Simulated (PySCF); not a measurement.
# silole (C₄H₆Si): core binding energies at several levels of theory, part 2 of 3

PySCF 2.14.0. Atoms count from 0.

## Step 6: Core-electron binding energies: PBE, X2C

The job: settings as JSON, then the geometry in Å.

```
{"job": {"kind": "xps", "xc": "PBE"}, "charge": 0, "multiplicity": 1}
C     -0.911252     0.683386    -0.718759
C      0.242260     1.289086    -0.365518
Si     1.232175     0.029436     0.607137
C     -0.097354    -1.279544     0.430313
C     -1.097078    -0.719706    -0.283434
H     -1.697592     1.176511    -1.301639
H      0.470716     2.320781    -0.639568
H      1.502329     0.430812     2.022456
H      2.534926    -0.339027    -0.028712
H     -0.142618    -2.307239     0.795691
H     -2.019366    -1.249419    -0.548140
```

With the program's defaults for keys left out, this is: delta-SCF UKS PBE, pcX-2 on the ionised atom, pcseg-1 elsewhere, spin-free X2C.

What it wrote:

```text
ground state, core basis on atom 0 (C), 135 functions
  cycle   1  E = -445.64892334  |g| = 4.75e-01
  cycle   2  E = -445.54863928  |g| = 7.53e-01
  cycle   3  E = -445.71245866  |g| = 5.98e-02
  cycle   4  E = -445.71312522  |g| = 4.39e-02
  cycle   5  E = -445.71356511  |g| = 1.70e-02
  cycle   6  E = -445.71365768  |g| = 1.47e-03
  cycle   7  E = -445.71365807  |g| = 8.68e-04
  cycle   8  E = -445.71365895  |g| = 4.91e-04
  E(ground) = -445.71356919 Eh
hole in C 1s of atom 0
  cycle   1  E = -434.48879622  |g| = 1.53e+00
  cycle   2  E = -432.48587529  |g| = 2.43e+00
  cycle   3  E = -434.81008429  |g| = 6.08e-01
  cycle   4  E = -434.78709128  |g| = 6.61e-01
  cycle   5  E = -435.04018588  |g| = 1.92e-01
  cycle   6  E = -435.05586390  |g| = 1.10e-01
  cycle   7  E = -435.06251273  |g| = 2.56e-02
  cycle   8  E = -435.06289831  |g| = 9.58e-03
  cycle   9  E = -435.06295050  |g| = 1.82e-03
  cycle  10  E = -435.06295688  |g| = 9.82e-04
  cycle  11  E = -435.06296047  |g| = 4.01e-04
  E(ion) = -435.06287963 Eh   <S^2> = 0.7776   hole on atom = 1.000   binding energy = 289.820 eV
ground state, core basis on atom 1 (C), 135 functions
  cycle   1  E = -445.71331283  |g| = 7.52e-02
  cycle   2  E = -445.71210150  |g| = 7.01e-02
  cycle   3  E = -445.71187087  |g| = 7.50e-02
  cycle   4  E = -445.71346993  |g| = 6.65e-03
  cycle   5  E = -445.71348364  |g| = 1.80e-03
  cycle   6  E = -445.71348423  |g| = 5.51e-04
  cycle   7  E = -445.71348415  |g| = 8.79e-05
  E(ground) = -445.71340641 Eh
hole in C 1s of atom 1
  cycle   1  E = -434.50857158  |g| = 1.53e+00
  cycle   2  E = -432.86444676  |g| = 2.31e+00
  cycle   3  E = -434.88898575  |g| = 5.97e-01
  cycle   4  E = -434.87652947  |g| = 5.76e-01
  cycle   5  E = -435.08380537  |g| = 1.53e-01
  cycle   6  E = -435.09287026  |g| = 8.08e-02
  cycle   7  E = -435.09650367  |g| = 1.69e-02
  cycle   8  E = -435.09668266  |g| = 2.01e-03
  cycle   9  E = -435.09668545  |g| = 1.03e-03
  cycle  10  E = -435.09668662  |g| = 7.15e-04
  cycle  11  E = -435.09668698  |g| = 3.13e-04
  E(ion) = -435.09655657 Eh   <S^2> = 0.7729   hole on atom = 1.000   binding energy = 288.899 eV
ground state, core basis on atom 2 (Si), 146 functions
  cycle   1  E = -445.77965325  |g| = 2.67e-01
  cycle   2  E = -445.77929025  |g| = 5.66e-02
  cycle   3  E = -445.77643838  |g| = 1.09e-01
  cycle   4  E = -445.77968979  |g| = 2.93e-02
  cycle   5  E = -445.77991647  |g| = 3.26e-03
  cycle   6  E = -445.77991910  |g| = 1.31e-03
  cycle   7  E = -445.77991885  |g| = 4.18e-04
  E(ground) = -445.77982167 Eh
hole in Si 1s of atom 2
  cycle   1  E = -376.96228079  |g| = 4.42e+00
  cycle   2  E = -376.64120860  |g| = 2.44e+00
  cycle   3  E = -377.04354390  |g| = 1.25e+00
  cycle   4  E = -377.68860249  |g| = 7.60e-01
  cycle   5  E = -377.99907353  |g| = 3.10e-01
  cycle   6  E = -378.04716472  |g| = 6.45e-02
  cycle   7  E = -378.04912000  |g| = 3.36e-02
  cycle   8  E = -378.04977092  |g| = 2.89e-03
  cycle   9  E = -378.04977574  |g| = 7.50e-04
  cycle  10  E = -378.04977606  |g| = 4.81e-04
  E(ion) = -378.04971971 Eh   <S^2> = 0.7514   hole on atom = 1.000   binding energy = 1843.030 eV
hole in Si 2p of atom 2
  cycle   1  E = -441.54835339  |g| = 1.23e+00
  cycle   2  E = -441.11732460  |g| = 1.37e+00
  cycle   3  E = -441.67119128  |g| = 5.76e-01
  cycle   4  E = -441.83646253  |g| = 2.80e-01
  cycle   5  E = -441.87576519  |g| = 8.78e-02
  cycle   6  E = -441.87952481  |g| = 2.97e-02
  cycle   7  E = -441.88003955  |g| = 2.21e-03
  cycle   8  E = -441.88004181  |g| = 6.18e-04
  cycle   9  E = -441.88004172  |g| = 4.11e-04
  E(ion) = -441.88002053 Eh   <S^2> = 0.7519   hole on atom = 1.002   binding energy = 106.119 eV
  2p3/2 = 105.904 eV   2p1/2 = 106.528 eV
```

It took 11 s on 1 thread of Arm Neoverse V1, shared host; peak memory 0.52 GiB.

The holes in one table. −ε is the ground-state orbital energy:

| hole | stands for | environment | ΔSCF (eV; 2p as the shell's mean) | −ε (eV) | ⟨S²⟩ |
| --- | --- | --- | --- | --- | --- |
| C1s on C0 | C0, C4 | alkene CH | 289.82 | 269.6 | 0.778 |
| C1s on C1 | C1, C3 | alkene CH | 288.90 | 269.0 | 0.773 |
| Si1s on Si2 | Si2 | silicon bonded to 2 C, 2 H, in a 5-membered ring | 1843.03 | 1783.3 | 0.751 |
| Si2p on Si2 | Si2 | silicon bonded to 2 C, 2 H, in a 5-membered ring | 106.11 | 93.9 | 0.752 |

Each hole run stands for the others of its class of like atoms.

With the spin-orbit splitting: Si2 2p3/2 105.90, 2p1/2 106.53 eV. The table gives each 2p level as the mean over the whole 2p shell (two parts 2p3/2, one part 2p1/2), which differs a little from the single hole in the log.

## Step 7: Core-electron binding energies: HF, X2C

Settings changed since step 6:

```diff
@@ -1,2 +1,2 @@
-{"job": {"kind": "xps", "xc": "PBE"}, "charge": 0, "multiplicity": 1}
+{"job": {"kind": "xps", "xc": "HF"}, "charge": 0, "multiplicity": 1}
 C     -0.911252     0.683386    -0.718759
```

Method: delta-SCF UKS HF, pcX-2 on the ionised atom, pcseg-1 elsewhere, spin-free X2C.

What it wrote:

```text
ground state, core basis on atom 0 (C), 135 functions
  cycle   1  E = -444.36263906  |g| = 3.66e-01
  cycle   2  E = -444.41823774  |g| = 1.15e-01
  cycle   3  E = -444.42320183  |g| = 6.06e-02
  cycle   4  E = -444.42429324  |g| = 8.69e-03
  cycle   5  E = -444.42433177  |g| = 2.77e-03
  cycle   6  E = -444.42433648  |g| = 8.58e-04
  cycle   7  E = -444.42433707  |g| = 1.70e-04
  E(ground) = -444.42433707 Eh
hole in C 1s of atom 0
  cycle   1  E = -433.16952474  |g| = 1.50e+00
  cycle   2  E = -433.44387700  |g| = 9.27e-01
  cycle   3  E = -433.73540016  |g| = 1.47e-01
  cycle   4  E = -433.74625904  |g| = 4.70e-02
  cycle   5  E = -433.74802008  |g| = 2.48e-02
  cycle   6  E = -433.74974187  |g| = 1.90e-02
  cycle   7  E = -433.75132170  |g| = 1.66e-02
  cycle   8  E = -433.75290811  |g| = 1.56e-02
  cycle   9  E = -433.75492404  |g| = 1.39e-02
  cycle  10  E = -433.75690995  |g| = 1.27e-02
  cycle  11  E = -433.75797292  |g| = 1.19e-02
  cycle  12  E = -433.75939475  |g| = 9.83e-03
  cycle  13  E = -433.76081329  |g| = 4.13e-03
  cycle  14  E = -433.76083234  |g| = 2.46e-03
  cycle  15  E = -433.76076067  |g| = 3.35e-03
  cycle  16  E = -433.76085012  |g| = 1.08e-03
  cycle  17  E = -433.76085615  |g| = 2.81e-04
  E(ion) = -433.76085615 Eh   <S^2> = 1.3999   hole on atom = 1.000   binding energy = 290.168 eV
ground state, core basis on atom 1 (C), 135 functions
  cycle   1  E = -444.42429476  |g| = 2.78e-02
  cycle   2  E = -444.42437609  |g| = 7.53e-03
  cycle   3  E = -444.42438724  |g| = 4.21e-03
  cycle   4  E = -444.42439160  |g| = 3.96e-04
  E(ground) = -444.42439160 Eh
hole in C 1s of atom 1
  cycle   1  E = -433.19908530  |g| = 1.50e+00
  cycle   2  E = -433.48092370  |g| = 9.36e-01
  cycle   3  E = -433.78141707  |g| = 1.28e-01
  cycle   4  E = -433.79043870  |g| = 3.66e-02
  cycle   5  E = -433.79184981  |g| = 2.17e-02
  cycle   6  E = -433.79312848  |g| = 1.33e-02
  cycle   7  E = -433.79385264  |g| = 1.02e-02
  cycle   8  E = -433.79430202  |g| = 8.72e-03
  cycle   9  E = -433.79488402  |g| = 7.36e-03
  cycle  10  E = -433.79541585  |g| = 6.82e-03
  cycle  11  E = -433.79585220  |g| = 6.46e-03
  cycle  12  E = -433.79656512  |g| = 5.41e-03
  cycle  13  E = -433.79722370  |g| = 3.23e-03
  cycle  14  E = -433.79719542  |g| = 2.21e-03
  cycle  15  E = -433.79726843  |g| = 5.08e-04
  cycle  16  E = -433.79726834  |g| = 3.29e-04
  E(ion) = -433.79726834 Eh   <S^2> = 1.1424   hole on atom = 1.000   binding energy = 289.179 eV
ground state, core basis on atom 2 (Si), 146 functions
  cycle   1  E = -444.49064525  |g| = 7.34e-02
  cycle   2  E = -444.49087298  |g| = 8.61e-03
  cycle   3  E = -444.49088866  |g| = 3.69e-03
  cycle   4  E = -444.49089247  |g| = 8.75e-04
  cycle   5  E = -444.49089287  |g| = 2.55e-04
  E(ground) = -444.49089287 Eh
hole in Si 1s of atom 2
  cycle   1  E = -375.55456071  |g| = 4.32e+00
  cycle   2  E = -376.49125496  |g| = 1.02e+00
  cycle   3  E = -376.60141521  |g| = 1.07e-01
  cycle   4  E = -376.60547841  |g| = 4.01e-02
  cycle   5  E = -376.60632194  |g| = 8.55e-03
  cycle   6  E = -376.60638365  |g| = 3.50e-03
  cycle   7  E = -376.60640432  |g| = 1.81e-03
  cycle   8  E = -376.60641442  |g| = 1.01e-03
  cycle   9  E = -376.60641818  |g| = 6.60e-04
  cycle  10  E = -376.60642025  |g| = 5.12e-04
  cycle  11  E = -376.60642194  |g| = 4.47e-04
  E(ion) = -376.60642194 Eh   <S^2> = 0.7552   hole on atom = 1.000   binding energy = 1847.231 eV
hole in Si 2p of atom 2
  cycle   1  E = -440.26579343  |g| = 1.21e+00
  cycle   2  E = -440.54649292  |g| = 4.19e-01
  cycle   3  E = -440.58537895  |g| = 5.07e-02
  cycle   4  E = -440.58656806  |g| = 2.63e-02
  cycle   5  E = -440.58697578  |g| = 6.71e-03
  cycle   6  E = -440.58704084  |g| = 3.58e-03
  cycle   7  E = -440.58706984  |g| = 1.71e-03
  cycle   8  E = -440.58707964  |g| = 8.68e-04
  cycle   9  E = -440.58708237  |g| = 6.29e-04
  cycle  10  E = -440.58708416  |g| = 5.32e-04
  cycle  11  E = -440.58708632  |g| = 4.54e-04
  E(ion) = -440.58708632 Eh   <S^2> = 0.7593   hole on atom = 1.002   binding energy = 106.228 eV
  2p3/2 = 106.021 eV   2p1/2 = 106.615 eV
```

It took 13 s on 1 thread of Arm Neoverse V1, shared host; peak memory 0.52 GiB.

The holes in one table. −ε is the ground-state orbital energy:

| hole | stands for | environment | ΔSCF (eV; 2p as the shell's mean) | −ε (eV) | ⟨S²⟩ |
| --- | --- | --- | --- | --- | --- |
| C1s on C0 | C0, C4 | alkene CH | 290.17 (doubtful) | 306.3 | 1.400 |
| C1s on C1 | C1, C3 | alkene CH | 289.18 (doubtful) | 305.5 | 1.142 |
| Si1s on Si2 | Si2 | silicon bonded to 2 C, 2 H, in a 5-membered ring | 1847.23 | 1875.8 | 0.755 |
| Si2p on Si2 | Si2 | silicon bonded to 2 C, 2 H, in a 5-membered ring | 106.22 | 115.0 | 0.759 |

Each hole run stands for the others of its class of like atoms.

Doubtful: the ion did not converge, its hole moved, or its ⟨S²⟩ is well above 0.75.

With the spin-orbit splitting: Si2 2p3/2 106.02, 2p1/2 106.62 eV. The table gives each 2p level as the mean over the whole 2p shell (two parts 2p3/2, one part 2p1/2), which differs a little from the single hole in the log.

## Step 8: Core-electron binding energies: SCAN, X2C

Settings changed since step 7:

```diff
@@ -1,2 +1,2 @@
-{"job": {"kind": "xps", "xc": "HF"}, "charge": 0, "multiplicity": 1}
+{"job": {"kind": "xps", "basis": "pcX-1"}, "charge": 0, "multiplicity": 1}
 C     -0.911252     0.683386    -0.718759
```

Method: delta-SCF UKS SCAN, pcX-1 on the ionised atom, pcseg-1 elsewhere, spin-free X2C.

What it wrote:

```text
ground state, core basis on atom 0 (C), 114 functions
  cycle   1  E = -445.90507374  |g| = 4.51e-01
  cycle   2  E = -445.85508926  |g| = 6.01e-01
  cycle   3  E = -445.96166680  |g| = 6.01e-02
  cycle   4  E = -445.96206775  |g| = 4.88e-02
  cycle   5  E = -445.96270320  |g| = 1.21e-02
  cycle   6  E = -445.96274988  |g| = 1.55e-03
  cycle   7  E = -445.96274902  |g| = 1.07e-03
  cycle   8  E = -445.96275018  |g| = 5.94e-04
  cycle   9  E = -445.96274898  |g| = 8.97e-05
  E(ground) = -446.00171271 Eh
hole in C 1s of atom 0
  cycle   1  E = -434.70214095  |g| = 1.51e+00
  cycle   2  E = -433.33458926  |g| = 2.11e+00
  cycle   3  E = -435.09390992  |g| = 5.42e-01
  cycle   4  E = -435.13727566  |g| = 4.74e-01
  cycle   5  E = -435.27072331  |g| = 1.43e-01
  cycle   6  E = -435.27981131  |g| = 6.82e-02
  cycle   7  E = -435.28267812  |g| = 1.63e-02
  cycle   8  E = -435.28302240  |g| = 1.01e-02
  cycle   9  E = -435.28324987  |g| = 8.68e-03
  cycle  10  E = -435.28354684  |g| = 7.96e-03
  cycle  11  E = -435.28391659  |g| = 5.58e-03
  cycle  12  E = -435.28410426  |g| = 3.09e-03
  cycle  13  E = -435.28411420  |g| = 1.72e-03
  cycle  14  E = -435.28412453  |g| = 7.05e-04
  cycle  15  E = -435.28412630  |g| = 2.61e-04
  E(ion) = -435.32141883 Eh   <S^2> = 0.9215   hole on atom = 1.000   binding energy = 290.626 eV
ground state, core basis on atom 1 (C), 114 functions
  cycle   1  E = -445.96125728  |g| = 5.71e-02
  cycle   2  E = -445.95757837  |g| = 1.28e-01
  cycle   3  E = -445.96202989  |g| = 9.52e-03
  cycle   4  E = -445.96205174  |g| = 5.52e-03
  cycle   5  E = -445.96206043  |g| = 2.15e-03
  cycle   6  E = -445.96206266  |g| = 8.57e-04
  cycle   7  E = -445.96206031  |g| = 1.39e-04
  E(ground) = -446.00102320 Eh
hole in C 1s of atom 1
  cycle   1  E = -434.72572572  |g| = 1.51e+00
  cycle   2  E = -433.54275314  |g| = 2.03e+00
  cycle   3  E = -435.13094967  |g| = 5.68e-01
  cycle   4  E = -435.18469345  |g| = 4.42e-01
  cycle   5  E = -435.30741631  |g| = 1.40e-01
  cycle   6  E = -435.31671946  |g| = 5.91e-02
  cycle   7  E = -435.31879826  |g| = 1.09e-02
  cycle   8  E = -435.31893061  |g| = 5.65e-03
  cycle   9  E = -435.31900010  |g| = 4.49e-03
  cycle  10  E = -435.31905650  |g| = 4.25e-03
  cycle  11  E = -435.31912858  |g| = 3.14e-03
  cycle  12  E = -435.31920778  |g| = 2.18e-03
  cycle  13  E = -435.31922308  |g| = 1.18e-03
  cycle  14  E = -435.31923164  |g| = 5.16e-04
  cycle  15  E = -435.31923192  |g| = 2.37e-04
  E(ion) = -435.35670385 Eh   <S^2> = 0.8327   hole on atom = 1.000   binding energy = 289.647 eV
ground state, core basis on atom 2 (Si), 126 functions
  cycle   1  E = -446.05934680  |g| = 1.83e-01
  cycle   2  E = -446.05793165  |g| = 8.28e-02
  cycle   3  E = -446.05476004  |g| = 1.30e-01
  cycle   4  E = -446.05978207  |g| = 1.22e-02
  cycle   5  E = -446.05981594  |g| = 4.87e-03
  cycle   6  E = -446.05982164  |g| = 1.17e-03
  cycle   7  E = -446.05982324  |g| = 2.91e-04
  E(ground) = -446.05628882 Eh
hole in Si 1s of atom 2
  cycle   1  E = -377.13782616  |g| = 4.35e+00
  cycle   2  E = -377.23431451  |g| = 2.11e+00
  cycle   3  E = -377.64116357  |g| = 9.32e-01
  cycle   4  E = -377.99913280  |g| = 5.63e-01
  cycle   5  E = -378.17854309  |g| = 1.77e-01
  cycle   6  E = -378.19543534  |g| = 3.70e-02
  cycle   7  E = -378.19606369  |g| = 1.88e-02
  cycle   8  E = -378.19626967  |g| = 4.64e-03
  cycle   9  E = -378.19627741  |g| = 2.72e-03
  cycle  10  E = -378.19628263  |g| = 8.32e-04
  cycle  11  E = -378.19628276  |g| = 2.25e-04
  E(ion) = -378.20109652 Eh   <S^2> = 0.7523   hole on atom = 1.000   binding energy = 1846.434 eV
hole in Si 2p of atom 2
  cycle   1  E = -441.79430205  |g| = 1.23e+00
  cycle   2  E = -441.61140418  |g| = 1.12e+00
  cycle   3  E = -441.98706360  |g| = 4.53e-01
  cycle   4  E = -442.09473047  |g| = 2.04e-01
  cycle   5  E = -442.11609136  |g| = 5.37e-02
  cycle   6  E = -442.11761244  |g| = 1.76e-02
  cycle   7  E = -442.11778268  |g| = 4.11e-03
  cycle   8  E = -442.11779156  |g| = 2.00e-03
  cycle   9  E = -442.11779391  |g| = 1.01e-03
  cycle  10  E = -442.11779349  |g| = 1.57e-04
  E(ion) = -442.12597145 Eh   <S^2> = 0.7519   hole on atom = 1.002   binding energy = 106.949 eV
  2p3/2 = 106.755 eV   2p1/2 = 107.375 eV
```

Run time: 17 s. Hardware: 1 thread of Arm Neoverse V1, shared host; peak memory 0.52 GiB.

The holes in one table. −ε is the ground-state orbital energy:

| hole | stands for | environment | ΔSCF (eV; 2p as the shell's mean) | −ε (eV) | ⟨S²⟩ |
| --- | --- | --- | --- | --- | --- |
| C1s on C0 | C0, C4 | alkene CH | 290.63 (doubtful) | 274.0 | 0.921 |
| C1s on C1 | C1, C3 | alkene CH | 289.65 | 273.4 | 0.833 |
| Si1s on Si2 | Si2 | silicon bonded to 2 C, 2 H, in a 5-membered ring | 1846.43 | 1793.3 | 0.752 |
| Si2p on Si2 | Si2 | silicon bonded to 2 C, 2 H, in a 5-membered ring | 106.96 | 96.2 | 0.752 |

Each hole run stands for the others of its class of like atoms.

Doubtful: the ion did not converge, its hole moved, or its ⟨S²⟩ is well above 0.75.

With the spin-orbit splitting: Si2 2p3/2 106.75, 2p1/2 107.38 eV. The table gives each 2p level as the mean over the whole 2p shell (two parts 2p3/2, one part 2p1/2), which differs a little from the single hole in the log.

## Step 9: Core holes by ΔSCF: SCAN, X2C

Settings changed since step 8:

```diff
@@ -1,2 +1,2 @@
-{"job": {"kind": "xps", "basis": "pcX-1"}, "charge": 0, "multiplicity": 1}
+{"job": {"kind": "xps", "basis": "def2-TZVP"}, "charge": 0, "multiplicity": 1}
 C     -0.911252     0.683386    -0.718759
```

Level: delta-SCF UKS SCAN, def2-TZVP on the ionised atom, pcseg-1 elsewhere, spin-free X2C.

What it wrote:

```text
ground state, core basis on atom 0 (C), 121 functions
  cycle   1  E = -445.92076028  |g| = 4.64e-01
  cycle   2  E = -445.86238412  |g| = 6.33e-01
  cycle   3  E = -445.98104243  |g| = 5.84e-02
  cycle   4  E = -445.98149423  |g| = 4.55e-02
  cycle   5  E = -445.98203860  |g| = 1.41e-02
  cycle   6  E = -445.98209764  |g| = 2.31e-03
  cycle   7  E = -445.98209895  |g| = 1.68e-03
  cycle   8  E = -445.98209994  |g| = 6.69e-04
  cycle   9  E = -445.98210037  |g| = 1.53e-04
  E(ground) = -446.02159870 Eh
hole in C 1s of atom 0
  cycle   1  E = -434.72078109  |g| = 1.47e+00
  cycle   2  E = -433.31689313  |g| = 2.01e+00
  cycle   3  E = -435.05497133  |g| = 5.98e-01
  cycle   4  E = -435.15251385  |g| = 4.62e-01
  cycle   5  E = -435.27549559  |g| = 1.46e-01
  cycle   6  E = -435.28530309  |g| = 6.72e-02
  cycle   7  E = -435.28811443  |g| = 1.64e-02
  cycle   8  E = -435.28847103  |g| = 1.08e-02
  cycle   9  E = -435.28871961  |g| = 9.12e-03
  cycle  10  E = -435.28901541  |g| = 8.55e-03
  cycle  11  E = -435.28943179  |g| = 6.19e-03
  cycle  12  E = -435.28965791  |g| = 3.55e-03
  cycle  13  E = -435.28967492  |g| = 2.03e-03
  cycle  14  E = -435.28969322  |g| = 6.30e-04
  cycle  15  E = -435.28969504  |g| = 2.44e-04
  E(ion) = -435.32706261 Eh   <S^2> = 0.9254   hole on atom = 1.000   binding energy = 291.013 eV
ground state, core basis on atom 1 (C), 121 functions
  cycle   1  E = -445.98207613  |g| = 2.88e-02
  cycle   2  E = -445.98119307  |g| = 6.36e-02
  cycle   3  E = -445.98228956  |g| = 6.46e-03
  cycle   4  E = -445.98230238  |g| = 3.22e-03
  cycle   5  E = -445.98230557  |g| = 1.11e-03
  cycle   6  E = -445.98230590  |g| = 6.26e-04
  cycle   7  E = -445.98230461  |g| = 1.10e-04
  E(ground) = -446.02164120 Eh
hole in C 1s of atom 1
  cycle   1  E = -434.74441615  |g| = 1.48e+00
  cycle   2  E = -433.57657706  |g| = 1.90e+00
  cycle   3  E = -435.08074160  |g| = 6.40e-01
  cycle   4  E = -435.21784622  |g| = 3.93e-01
  cycle   5  E = -435.30756689  |g| = 1.67e-01
  cycle   6  E = -435.32156521  |g| = 5.93e-02
  cycle   7  E = -435.32368232  |g| = 1.14e-02
  cycle   8  E = -435.32381883  |g| = 7.11e-03
  cycle   9  E = -435.32388721  |g| = 4.91e-03
  cycle  10  E = -435.32395398  |g| = 4.30e-03
  cycle  11  E = -435.32403016  |g| = 3.44e-03
  cycle  12  E = -435.32411851  |g| = 2.33e-03
  cycle  13  E = -435.32414250  |g| = 1.30e-03
  cycle  14  E = -435.32415286  |g| = 5.62e-04
  cycle  15  E = -435.32415322  |g| = 2.62e-04
  E(ion) = -435.36166412 Eh   <S^2> = 0.8334   hole on atom = 1.000   binding energy = 290.073 eV
ground state, core basis on atom 2 (Si), 123 functions
  cycle   1  E = -446.00819708  |g| = 4.40e-02
  cycle   2  E = -446.00750053  |g| = 6.10e-02
  cycle   3  E = -446.00833627  |g| = 2.38e-02
  cycle   4  E = -446.00849233  |g| = 3.29e-03
  cycle   5  E = -446.00849514  |g| = 1.15e-03
  cycle   6  E = -446.00849491  |g| = 7.68e-04
  cycle   7  E = -446.00849541  |g| = 1.64e-04
  E(ground) = -446.00599105 Eh
hole in Si 1s of atom 2
  cycle   1  E = -377.06875581  |g| = 2.95e+00
  cycle   2  E = -377.03432363  |g| = 1.76e+00
  cycle   3  E = -377.48122417  |g| = 8.80e-01
  cycle   4  E = -377.90073792  |g| = 4.26e-01
  cycle   5  E = -377.99474265  |g| = 1.51e-01
  cycle   6  E = -378.00748295  |g| = 2.74e-02
  cycle   7  E = -378.00787267  |g| = 1.21e-02
  cycle   8  E = -378.00795436  |g| = 3.33e-03
  cycle   9  E = -378.00795428  |g| = 3.49e-03
  cycle  10  E = -378.00796218  |g| = 5.32e-04
  cycle  11  E = -378.00796255  |g| = 2.46e-04
  E(ion) = -378.01336640 Eh   <S^2> = 0.7521   hole on atom = 1.000   binding energy = 1850.174 eV
hole in Si 2p of atom 2
  cycle   1  E = -441.74346799  |g| = 1.19e+00
  cycle   2  E = -441.49367157  |g| = 1.11e+00
  cycle   3  E = -441.89346328  |g| = 5.14e-01
  cycle   4  E = -442.03905394  |g| = 2.11e-01
  cycle   5  E = -442.06185790  |g| = 5.43e-02
  cycle   6  E = -442.06335721  |g| = 2.01e-02
  cycle   7  E = -442.06358665  |g| = 4.01e-03
  cycle   8  E = -442.06359296  |g| = 2.23e-03
  cycle   9  E = -442.06359621  |g| = 1.16e-03
  cycle  10  E = -442.06359586  |g| = 1.25e-04
  E(ion) = -442.07376934 Eh   <S^2> = 0.7517   hole on atom = 1.003   binding energy = 107.001 eV
  2p3/2 = 106.805 eV   2p1/2 = 107.416 eV
```

Run time: 19 s. Hardware: 1 thread of Arm Neoverse V1, shared host; peak memory 0.52 GiB.

Binding energies by hole, beside the orbital energy of the ground state; the difference holds orbital relaxation and, for a density functional, its self-interaction error:

| hole | stands for | environment | ΔSCF (eV; 2p as the shell's mean) | −ε (eV) | ⟨S²⟩ |
| --- | --- | --- | --- | --- | --- |
| C1s on C0 | C0, C4 | alkene CH | 291.01 (doubtful) | 274.1 | 0.925 |
| C1s on C1 | C1, C3 | alkene CH | 290.07 | 273.4 | 0.833 |
| Si1s on Si2 | Si2 | silicon bonded to 2 C, 2 H, in a 5-membered ring | 1850.17 | 1794.2 | 0.752 |
| Si2p on Si2 | Si2 | silicon bonded to 2 C, 2 H, in a 5-membered ring | 107.01 | 96.1 | 0.752 |

Each hole run stands for the others of its class of like atoms.

Doubtful: the ion did not converge, its hole moved, or its ⟨S²⟩ is well above 0.75.

With the spin-orbit splitting: Si2 2p3/2 106.80, 2p1/2 107.42 eV. The table gives each 2p level as the mean over the whole 2p shell (two parts 2p3/2, one part 2p1/2), which differs a little from the single hole in the log.

(Part 2 of 3 ends here.)
